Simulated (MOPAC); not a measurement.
# CH6B2O (SMILES BB(C)O): PM6-DH2X

Aim: the vertical ionisation energy of CH6B2O at PM6-DH2X, from 2 runs. 

The calculation is run with MOPAC 23.2.5.

9 further runs of the same task are left out: 9 set aside as unsound or not needed.

## 1. The molecule

CH6B2O: 10 atoms, total charge 0, spin state singlet. As SMILES, `BB(C)O`. The shape was relaxed beforehand at PM6-DH2X. This is one conformer, not always the lowest.

Bond lengths: B1–B2 1.623 Å, B2–C3 1.576 Å, B2–O4 1.367 Å, B1–H5 1.182 Å, B1–H6 1.182 Å, C3–H7 1.089 Å, C3–H8 1.092 Å, C3–H9 1.092 Å, O4–H10 0.949 Å. Some angles: B1–B2–C3 115.3°, B1–B2–O4 130.2°, C3–B2–O4 114.4°, B2–B1–H5 119.4°, B2–B1–H6 119.5°, B2–C3–H7 111.6°, B2–C3–H8 110.2°, B2–C3–H9 108.7°, B2–O4–H10 119.2°, H5–B1–H6 120.9°.

## 2. Vibrational wavenumbers at PM6-DH2X

run.mop

```
PM6-DH2X THERMO(298,398,100) FORCE AUX(PRECISION=6) T=10M THREADS=1
job CH6B2O
BB(C)O
B -1.151289 1 0.792839 1 -0.569942 1
B 0.279268 1 0.076440 1 -0.294847 1
C 0.351286 1 -0.806484 1 1.008307 1
O 1.441297 1 0.119200 1 -1.014015 1
H -1.980573 1 0.214870 1 -1.183502 1
H -1.382960 1 1.839859 1 -0.071788 1
H -0.576718 1 -1.351098 1 1.175835 1
H 1.174580 1 -1.520879 1 0.935976 1
H 0.538962 1 -0.154226 1 1.864267 1
H 1.476208 1 0.640534 1 -1.806659 1
```

The run is started by

```bash
$ mopac run.mop
```

run.out, shortened:

```text
MOPAC v23.2.5
PM6-DH2X CALCULATION RESULTS
[...]
           Empirical Formula: C H6 O B2  =    10 atoms
      MOLECULAR POINT GROUP   :   C1
[...]
 DIPOLE           X         Y         Z       TOTAL
 POINT-CHG.    -1.572    -0.429    -0.067     1.631
 HYBRID         0.531    -0.241    -0.023     0.584
 SUM           -1.040    -0.670    -0.090     1.241
          GRADIENT NORM =   0.04625
[...]
          ZERO POINT ENERGY      43.328 KCAL/MOL
[...]
 FREQUENCY            25.06         C  3 -- H  9         +32.6% (999.0%)      0.0%
[...]
 FREQUENCY           177.05         B  2 -- C  3         +21.9% (282.1%)      0.0%
[...]
 FREQUENCY          2700.21         C  3 -- H  7         +60.6% ( 80.2%)     99.2%
[...]
 FREQUENCY          2776.51         C  3 -- H  7         +36.6% ( 58.3%)     97.2%
[...]
 FREQUENCY          2850.38         B  1 -- H  5         +49.9% ( 70.8%)     95.1%
[...]
 FREQUENCY          2949.72         B  1 -- H  6         +49.4% ( 71.6%)     97.3%
[...]
   TEMP. (K)   PARTITION FUNCTION   H.O.F.    ENTHALPY  HEAT CAPACITY ENTROPY
                                   KCAL/MOL   CAL/MOLE    CAL/K/MOL  CAL/K/MOL
 298.00  VIB.     0.4208D+02                  2193.1726    15.0745    14.7908
         ROT.     0.4990D+05                   888.2803     2.9808    24.4779
         INT.     0.2100D+07                  3081.4529    18.0553    39.2686
         TRA.     0.4017D+27                  1480.4672     4.9680    37.9702
         TOT.                      -46.243    4561.9201    23.0233    77.2389
 298.00  VIB.     0.4208D+02                  2193.1726    15.0745    14.7908
         ROT.     0.4990D+05                   888.2803     2.9808    24.4779
[...]
           FORCE CONSTANT IN CARTESIAN COORDINATES (Millidynes/A)
    ATOM   CHEMICAL       X               Y               Z
   NUMBER   SYMBOL  FORCE CONSTANT  FORCE CONSTANT  FORCE CONSTANT
      1       B        6.195128        1.787796        7.208507
      2       B        7.395071        7.493538        1.833115
      3       C        6.026616        6.524069        5.808859
      4       O        2.888886        6.511718        0.427037
      5       H        1.394747        0.199122        3.557634
      6       H        1.403289        0.210980        3.539073
      7       H        1.438393        2.050344        1.701194
      8       H        3.720165        0.544752        0.923586
      9       H        0.504119        0.937190        3.662661
     10       H        0.505508        3.321279        0.180996
[...]
 * JOB ENDED NORMALLY *
[...]
```

Wall time 0.16 s (1 thread of Arm Neoverse N1, shared host).

## 3. The doublet cation: a single-point energy at PM6-DH2X

ch6b2o.mop

```
DOUBLET UHF 1SCF DISP CHARGE=1 PM6-DH2X AUX(PRECISION=9) THREADS=1
CH6B2O charge 1

B     -1.151289 1     0.792839 1    -0.569942 1
B      0.279268 1     0.076440 1    -0.294847 1
C      0.351286 1    -0.806484 1     1.008307 1
O      1.441297 1     0.119200 1    -1.014015 1
H     -1.980573 1     0.214870 1    -1.183502 1
H     -1.382960 1     1.839859 1    -0.071788 1
H     -0.576718 1    -1.351098 1     1.175835 1
H      1.174580 1    -1.520879 1     0.935976 1
H      0.538962 1    -0.154226 1     1.864267 1
H      1.476208 1     0.640534 1    -1.806659 1
```

The run is started by

```bash
$ mopac ch6b2o.mop
```

ch6b2o.out, shortened:

```text
MOPAC v23.2.5
PM6-DH2X CALCULATION RESULTS
[...]
           Empirical Formula: C H6 O B2  =    10 atoms
      MOLECULAR POINT GROUP   :   C1
[...]
     SCF FIELD WAS ACHIEVED
[...]
                              SUM =        167.77939 KCAL/MOL = FINAL HEAT OF FORMATION
          TOTAL ENERGY            =       -596.90712 EV
          ELECTRONIC ENERGY       =      -1786.01134 EV
          CORE-CORE REPULSION     =       1189.10422 EV
          COSMO AREA              =        107.27 SQUARE ANGSTROMS
          COSMO VOLUME            =         91.00 CUBIC ANGSTROMS
          IONIZATION POTENTIAL    =         16.022754 EV
          ALPHA SOMO LUMO (EV)    =        -16.023 -6.140
          BETA  SOMO LUMO (EV)    =        -17.335 -9.154
          NO. OF ALPHA ELECTRONS  =         11
          NO. OF BETA  ELECTRONS  =         10
          MOLECULAR WEIGHT        =         55.6778         POINT GROUP:  C1
[...]
              NET ATOMIC CHARGES AND DIPOLE CONTRIBUTIONS
  ATOM NO.   TYPE          CHARGE      No. of ELECS.   s-Pop       p-Pop
    1          B           0.347635        2.6524     1.17918     1.47318
    2          B           0.437180        2.5628     1.06999     1.49283
    3          C          -0.554434        4.5544     1.11107     3.44337
    4          O          -0.374594        6.3746     1.70791     4.66668
    5          H           0.063099        0.9369     0.93690
    6          H           0.063472        0.9365     0.93653
    7          H           0.201750        0.7983     0.79825
    8          H           0.238831        0.7612     0.76117
    9          H           0.216222        0.7838     0.78378
   10          H           0.360838        0.6392     0.63916
 DIPOLE           X         Y         Z       TOTAL
 POINT-CHG.    -3.455     1.829    -0.712     3.973
 HYBRID         0.721     0.005    -0.380     0.815
 SUM           -2.734     1.834    -1.092     3.468
[...]
                    (S**2)  =    0.755571
[...]
 * JOB ENDED NORMALLY *
[...]
```

Wall time 0.04 s (1 thread of Arm Neoverse N1, shared host).

## 4. Results

Level: PM6-DH2X.

```
                                          quantity           value
                run 2, PM6-DH2X: heat of formation  -46.2 kcal/mol
       run 2, PM6-DH2X: lowest harmonic wavenumber         25 cm⁻¹
      run 2, PM6-DH2X: highest harmonic wavenumber       2950 cm⁻¹
                run 2, PM6-DH2X: zero-point energy    181.3 kJ/mol
                      doublet cation: total energy    -21.93593 Eh
        doublet cation: HOMO energy (over α and β)       -16.02 eV
        doublet cation: LUMO energy (over α and β)        -9.15 eV
                 doublet cation: dispersion energy    -1.89 kJ/mol
                 doublet cation: heat of formation  167.8 kcal/mol
                              doublet cation: ⟨S²⟩           0.756
vertical ionisation energy (to the doublet cation)        9.281 eV
```

Removing an electron at fixed nuclei costs 9.28 eV (214 kcal/mol). All 24 modes (run 2, PM6-DH2X) are real, though the softest (25 cm⁻¹) is within numerical noise.
